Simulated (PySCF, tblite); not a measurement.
# H2SeO3, a complex of two parts: NMR shifts, interaction energy, infrared bands, spin-spin couplings and electronic excitations

What NMR shifts, interaction energy, infrared bands, spin-spin couplings and electronic excitations should one expect for `O=[Se]=O` with `O`?

Programs: tblite 0.8.0 and PySCF 2.14.0. All values are calculated, for the isolated system unless a continuum is named. Atoms count from 0, parts from 1.

## Step 1: Starting point

6 atoms, charge 0, multiplicity 1; geometry: rigid parts in contact. Parts: 1 = atoms 0–2, `O=[Se]=O`, charge 0; 2 = atoms 3–5, `O`, charge 0.

## Step 2: Docking the parts with GFN2-xTB

What the job is given:

```
{"job": {"kind": "dock", "xc": "GFN2-xTB", "basis": "xTB"}, "charge": 0, "multiplicity": 1, "parts": [{"atoms": "0-2", "charge": 0, "multiplicity": 1}, {"atoms": "3-5", "charge": 0, "multiplicity": 1}]}
O      0.363379    -1.228939     0.292353
Se    -0.083808    -0.018614    -0.597806
O     -0.279571     1.247553     0.305453
O     -2.236422    -1.385005    -1.838701
H     -2.255487    -2.189692    -1.317028
H     -3.116252    -1.259583    -2.199283
```

With the program's defaults for keys left out, this is: GFN2-xTB search for minima from random contacts, gas phase.

The run is started by

```bash
$ OMP_NUM_THREADS=1 python cluster_run.py task.json out
```

This one command runs all jobs of the session in turn.

Log:

```text
step      E/eV     max force
  0    -444.45648    0.498
  1    -444.46144    0.262
  2    -444.46673    0.340
  3    -444.48347    0.579
  4    -444.50098    0.847
  5    -444.52654    0.857
  6    -444.55880    0.549
  7    -444.59095    0.621
  8    -444.61950    0.521
  9    -444.63180    0.585
 10    -444.63623    0.144
 11    -444.63856    0.143
 12    -444.63959    0.072
 13    -444.64015    0.086
 14    -444.64077    0.099
 15    -444.64196    0.112
 16    -444.64307    0.113
 17    -444.64398    0.081
 18    -444.64470    0.080
 19    -444.64553    0.096
 20    -444.64630    0.092
 21    -444.64673    0.074
 22    -444.64701    0.054
 23    -444.64733    0.069
 24    -444.64776    0.070
 25    -444.64826    0.070
 26    -444.64868    0.071
 27    -444.64905    0.074
 28    -444.64963    0.107
 29    -444.65100    0.171
 30    -444.65250    0.504
 31    -444.65387    0.339
 32    -444.65961    0.226
 33    -444.65447    1.049
 34    -444.66244    0.204
 35    -444.66481    0.146
 36    -444.66652    0.248
 37    -444.66753    0.533
 38    -444.66963    0.268
 39    -444.67188    0.174
 40    -444.67904    0.301
 41    -444.68276    0.220
 42    -444.68477    0.166
 43    -444.68353    0.356
 44    -444.68547    0.138
 45    -444.68604    0.065
 46    -444.68635    0.055
 47    -444.68684    0.090
 48    -444.68739    0.096
 49    -444.68902    0.119
 50    -444.69050    0.123
 51    -444.69280    0.164
 52    -444.69598    0.298
 53    -444.68212    0.928
 54    -444.69842    0.236
 55    -444.69954    0.208
 56    -444.70146    0.150
 57    -444.70248    0.084
 58    -444.70295    0.093
 59    -444.70374    0.060
 60    -444.70390    0.028
 61    -444.70398    0.035
 62    -444.70403    0.042
 63    -444.70414    0.034
 64    -444.70424    0.037
 65    -444.70443    0.060
 66    -444.70476    0.090
 67    -444.70543    0.129
 68    -444.70650    0.186
 69    -444.70777    0.176
 70    -444.70971    0.107
 71    -444.71037    0.106
 72    -444.71041    0.167
 73    -444.71103    0.097
 74    -444.71115    0.068
 75    -444.71137    0.050
 76    -444.71149    0.044
 77    -444.71156    0.045
 78    -444.71159    0.016
 79    -444.71160    0.002

distinct minima (kcal/mol above the one taken): 0.00 1.30
by PBE0-D3(BJ)/def2-SVP single points: 0.00 2.95
binding energy -17.142 kcal/mol
```

Relaxation path:

```
step  energy from step 0 (eV)  largest force (eV/Å)
   0                   0.0000                0.4976
   3                  -0.0270                0.5793
   6                  -0.1023                0.5485
   9                  -0.1753                0.5853
  12                  -0.1831                0.0720
  15                  -0.1855                0.1116
  18                  -0.1882                0.0807
  21                  -0.1902                0.0742
  24                  -0.1913                0.0702
  27                  -0.1926                0.0743
  30                  -0.1960                0.5044
  33                  -0.1980                1.0495
  36                  -0.2100                0.2476
  39                  -0.2154                0.1732
  42                  -0.2283                0.1659
  45                  -0.2296                0.0658
  48                  -0.2309                0.0958
  51                  -0.2363                0.1643
  54                  -0.2419                0.2361
  57                  -0.2460                0.0847
  60                  -0.2474                0.0287
  63                  -0.2477                0.0338
  66                  -0.2483                0.0907
  69                  -0.2513                0.1758
  72                  -0.2539                0.1665
  75                  -0.2549                0.0495
  78                  -0.2551                0.0157
  79                  -0.2551                0.0022
```

Close pairs (by a distance rule), those that changed most:

```
  bond  before (Å)  after (Å)  change (Å)
O0–Se1       1.568      1.573      +0.006
 O3–H5       0.959      0.965      +0.006
Se1–O2       1.568      1.573      +0.006
 O3–H4       0.959      0.965      +0.006
```

Contacts between the parts in the structure taken on (a selection, picked against the atoms' radii; other short pairs can be missing):

```
   atoms  distance (Å)  kind (by distance and angle)  angle (°)
Se1···O3          2.46  inside the van der Waals sum          –
```

Minima and a leading contact of each: 0.00 kcal/mol, Se1···O3 2.46 Å (inside the van der Waals sum); 1.30 kcal/mol, Se1···O3 2.46 Å (inside the van der Waals sum).

## Step 3: Geometry optimisation at PBE0-D3(BJ)/def2-SVPD

What the job is given:

```
{"job": {"xc": "PBE0", "basis": "def2-SVPD", "d3": "d3bj", "grid": 2, "kind": "geom", "shake": 0.01}, "charge": 0, "multiplicity": 1, "parts": [{"atoms": "0-2", "charge": 0, "multiplicity": 1}, {"atoms": "3-5", "charge": 0, "multiplicity": 1}]}
O      0.167899    -1.373006     0.275348
Se    -0.041765    -0.221348    -0.809731
O     -0.930739     0.934049    -0.198915
O     -1.963351    -1.323112    -1.795979
H     -2.084782    -2.143541    -1.287917
H     -2.734382    -0.739328    -1.560908
```

Log:

```text
step   0  E = -2627.39144851  max force = 0.029855
step   1  E = -2627.39458134  max force = 0.011840
step   2  E = -2627.39508927  max force = 0.001779
step   3  E = -2627.39512683  max force = 0.000538
step   4  E = -2627.39515232  max force = 0.000986
step   5  E = -2627.39519347  max force = 0.001254
step   6  E = -2627.39521076  max force = 0.000823
step   7  E = -2627.39521756  max force = 0.000203
optimisation converged
```

Wall time 40 s (1 thread of Arm Neoverse V2, shared host); peak memory 0.57 GiB.

The steps of the relaxation:

```
step  energy from step 0 (eV)  largest force component (eV/Å)
   0                   0.0000                          1.5352
   1                  -0.0852                          0.6088
   2                  -0.0991                          0.0915
   3                  -0.1001                          0.0277
   4                  -0.1008                          0.0507
   5                  -0.1019                          0.0645
   6                  -0.1024                          0.0423
   7                  -0.1026                          0.0104
```

Distances of close pairs at the start and the end, largest changes first:

```
  bond  before (Å)  after (Å)  change (Å)
Se1–O2       1.581      1.612      +0.032
 O3–H5       0.995      0.965      -0.031
O0–Se1       1.596      1.612      +0.016
 O3–H4       0.973      0.964      -0.008
```

The next job starts from the end point, and lists it.

```
                         at the end point                value
rotational constants (GHz, main isotopes)  6.526, 4.080, 3.059
                        dipole moment (D)                 2.49
```

Contacts at the end point (a selection, picked against the atoms' radii; other short pairs can be missing):

```
   atoms  distance (Å)  kind (by distance and angle)  angle (°)
Se1···O3          2.57  inside the van der Waals sum          –
```

Against the parts relaxed at this level the binding energy is -8.95 kcal/mol, without counterpoise.

## Step 4: Nuclear shieldings: PBE0/pcSseg-2

What the job is given:

```
{"job": {"kind": "nmr", "xc": "PBE0", "basis": "pcSseg-2"}, "charge": 0, "multiplicity": 1, "parts": [{"atoms": "0-2", "charge": 0, "multiplicity": 1}, {"atoms": "3-5", "charge": 0, "multiplicity": 1}]}
O      0.269672    -1.349593     0.250635
Se    -0.021295    -0.140890    -0.775040
O     -1.030686     0.974324    -0.194891
O     -2.013916    -1.372198    -1.835929
H     -2.069050    -2.176992    -1.307417
H     -2.722055    -0.800928    -1.515241
```

With the program's defaults for keys left out, this is: GIAO PBE0/pcSseg-2 NMR shielding, non-relativistic, gas phase.

Log:

```text
coarse grid: 27816 points
cycle   1  E = -2627.6221331396  dE = -3.147e-01  |g| = 1.680e+00  |ddm| = 2.131e+00
cycle   2  E = -2626.2919929433  dE =  1.330e+00  |g| = 3.085e+00  |ddm| = 2.205e+00
cycle   3  E = -2627.9501797049  dE = -1.658e+00  |g| = 4.597e-01  |ddm| = 1.755e+00
cycle   4  E = -2627.9831333609  dE = -3.295e-02  |g| = 2.497e-01  |ddm| = 3.298e-01
cycle   5  E = -2627.9933484551  dE = -1.022e-02  |g| = 5.159e-02  |ddm| = 1.062e-01
cycle   6  E = -2627.9935727512  dE = -2.243e-04  |g| = 3.744e-02  |ddm| = 3.493e-02
cycle   7  E = -2627.9938306840  dE = -2.579e-04  |g| = 9.937e-03  |ddm| = 2.097e-02
cycle   8  E = -2627.9938468510  dE = -1.617e-05  |g| = 1.685e-03  |ddm| = 4.760e-03
cycle   9  E = -2627.9938473496  dE = -4.986e-07  |g| = 2.218e-04  |ddm| = 9.498e-04
final grid: 57448 points
cycle  10  E = -2627.9938574138  dE = -6.061e-08  |g| = 3.860e-04  |ddm| = 7.405e-04
cycle  11  E = -2627.9938573027  dE =  1.112e-07  |g| = 8.741e-04  |ddm| = 6.167e-04
cycle  12  E = -2627.9938574422  dE = -1.395e-07  |g| = 4.150e-05  |ddm| = 4.137e-04
cycle  13  E = -2627.9938574421  dE =  1.005e-10  |g| = 4.650e-05  |ddm| = 3.903e-05
cycle  14  E = -2627.9938574425  dE = -4.238e-10  |g| = 6.185e-06  |ddm| = 2.363e-05
converged SCF energy = -2627.9938574425

GIAO shielding tensors (ppm)
atom      isotropic    diamagn.    paramagn.     s11        s22        s33       span
  0 O     -468.322     394.763    -863.085  -1062.732   -446.439    104.204   1166.937
  1 Se    -379.702    2995.600   -3375.302  -1223.859   -294.440    379.194   1603.053
  2 O     -459.951     394.717    -854.668  -1045.818   -437.673    103.636   1149.454
  3 O      236.987     391.906    -154.919    193.114    212.146    305.700    112.586
  4 H       29.307      30.117      -0.810     24.306     24.874     38.741     14.435
  5 H       29.544      30.197      -0.653     24.616     25.329     38.688     14.072

== part 1 alone, relaxed ==
coarse grid: 17696 points
cycle   1  E = -2551.2763721200  dE = -3.116e-01  |g| = 1.578e+00  |ddm| = 1.912e+00
cycle   2  E = -2549.9724699893  dE =  1.304e+00  |g| = 3.006e+00  |ddm| = 2.128e+00
cycle   3  E = -2551.5800003549  dE = -1.608e+00  |g| = 3.033e-01  |ddm| = 1.659e+00
cycle   4  E = -2551.5967711497  dE = -1.677e-02  |g| = 1.439e-01  |ddm| = 2.303e-01
cycle   5  E = -2551.5999435794  dE = -3.172e-03  |g| = 1.955e-02  |ddm| = 5.483e-02
cycle   6  E = -2551.5999427521  dE =  8.272e-07  |g| = 1.657e-02  |ddm| = 1.509e-02
cycle   7  E = -2551.5999935061  dE = -5.075e-05  |g| = 4.771e-03  |ddm| = 9.190e-03
cycle   8  E = -2551.5999980663  dE = -4.560e-06  |g| = 5.235e-04  |ddm| = 2.384e-03
final grid: 35496 points
cycle   9  E = -2551.5999821513  dE =  5.949e-08  |g| = 9.349e-04  |ddm| = 7.825e-04
cycle  10  E = -2551.5999813714  dE =  7.800e-07  |g| = 2.231e-03  |ddm| = 1.470e-03
cycle  11  E = -2551.5999822952  dE = -9.238e-07  |g| = 3.879e-04  |ddm| = 1.079e-03
cycle  12  E = -2551.5999823221  dE = -2.692e-08  |g| = 1.185e-04  |ddm| = 2.170e-04
cycle  13  E = -2551.5999823246  dE = -2.486e-09  |g| = 9.024e-06  |ddm| = 5.310e-05
cycle  14  E = -2551.5999823246  dE = -1.000e-11  |g| = 2.187e-06  |ddm| = 4.054e-06
converged SCF energy = -2551.5999823246

GIAO shielding tensors (ppm)
atom      isotropic    diamagn.    paramagn.     s11        s22        s33       span
  0 O     -638.371     391.975   -1030.347  -1399.388   -619.675    103.949   1503.337
  1 Se    -485.403    2995.185   -3480.588  -1394.554   -431.624    369.970   1764.524
  2 O     -638.695     391.973   -1030.669  -1400.042   -619.795    103.752   1503.794

== part 2 alone, relaxed ==
coarse grid: 2328 points
cycle   1  E = -76.3078632545  dE = -7.375e-03  |g| = 6.603e-01  |ddm| = 9.313e-01
cycle   2  E = -76.2134628673  dE =  9.440e-02  |g| = 9.832e-01  |ddm| = 6.970e-01
cycle   3  E = -76.3855132772  dE = -1.721e-01  |g| = 2.979e-02  |ddm| = 4.268e-01
cycle   4  E = -76.3856641241  dE = -1.508e-04  |g| = 5.152e-03  |ddm| = 1.154e-02
cycle   5  E = -76.3856674453  dE = -3.321e-06  |g| = 6.270e-04  |ddm| = 2.276e-03
final grid: 21952 points
cycle   6  E = -76.3813657241  dE = -2.469e-05  |g| = 2.610e-03  |ddm| = 7.328e-03
cycle   7  E = -76.3813648641  dE =  8.600e-07  |g| = 3.326e-03  |ddm| = 2.161e-03
cycle   8  E = -76.3813666697  dE = -1.806e-06  |g| = 2.605e-04  |ddm| = 1.335e-03
cycle   9  E = -76.3813666806  dE = -1.089e-08  |g| = 1.872e-05  |ddm| = 9.008e-05
cycle  10  E = -76.3813666807  dE = -5.106e-11  |g| = 2.796e-06  |ddm| = 8.577e-06
converged SCF energy = -76.3813666807

GIAO shielding tensors (ppm)
atom      isotropic    diamagn.    paramagn.     s11        s22        s33       span
  0 O      328.852     383.024     -54.172    303.726    322.037    360.794     57.069
  1 H       30.852      30.781       0.071     23.540     24.978     44.037     20.497
  2 H       30.852      30.781       0.071     23.540     24.978     44.037     20.497
```

It took 20 s on 1 thread of Arm Neoverse V2, shared host; peak memory 0.75 GiB.

No reference compound was run at this level, so shieldings alone are listed.

```
atoms             environment  σ (ppm)
   H4   hydrogen on an oxygen    29.31
   H5   hydrogen on an oxygen    29.54
   O0     oxygen bonded to Se   -468.3
   O2     oxygen bonded to Se   -460.0
   O3    oxygen bonded to 2 H    237.0
  Se1  selenium bonded to 2 O     -380
```

The run also stored atomic charges by several schemes (e):

```
atoms  Mulliken    IAO  Hirshfeld  ESP fit
   O0     -0.49  -0.78      -0.33    -0.42
  Se1      0.90   1.50       0.55     0.72
   O2     -0.50  -0.79      -0.33    -0.42
   O3     -0.40  -0.69      -0.26    -0.70
```

Mayer bond orders: O0–Se1 1.77, Se1–O2 1.77.

What binding changes (parts relaxed alone, same level, their own basis):

```
atom  σ alone (ppm)  σ in the cluster  shift on binding (ppm)
  O2        -638.70           -459.95                 -178.74
  O0        -638.37           -468.32                 -170.05
 Se1        -485.40           -379.70                 -105.70
  O3         328.85            236.99                  +91.87
  H4          30.85             29.31                   +1.55
  H5          30.85             29.54                   +1.31
```

(Part 1 of 3 ends here.)
